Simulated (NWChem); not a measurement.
Atomisation of trans-dichloroethylene (C₂H₂Cl₂)

```xyz
6

Cl    -2.1352    -0.3536     0.0000
C     -0.5617     0.3701     0.0000
C      0.5617    -0.3701     0.0000
Cl     2.1352     0.3536     0.0000
H     -0.5553     1.4705     0.0000
H      0.5553    -1.4705     0.0000
```
Charge 0, spin multiplicity 1.

All runs are NWChem calculations. All single points use one geometry, from PBE/def2-SVP, a minimum by its harmonic frequencies.

Basis set: def2-TZVP. The atomisation energy is electronic alone: no zero-point, thermal, spin-orbit or counterpoise terms. No value is extrapolated to the basis-set limit. Free atoms are single determinants with multiplicities Cl 2, C 3, H 2.

B3LYP has NWChem's definition, with VWN1-RPA local correlation. The stability of the SCF solutions was not checked. Open-shell Hartree-Fock references start from PBE0 orbitals.

Question: Order these methods by the atomisation energy they give, lowest first: B3LYP, BHandHLYP, PBE0, HF, BP86, PBE.

Answer: HF (363.5 kcal/mol), BHandHLYP (491.6 kcal/mol), B3LYP (512.1 kcal/mol), PBE0 (525.6 kcal/mol), BP86 (538.2 kcal/mol), PBE (540.4 kcal/mol)
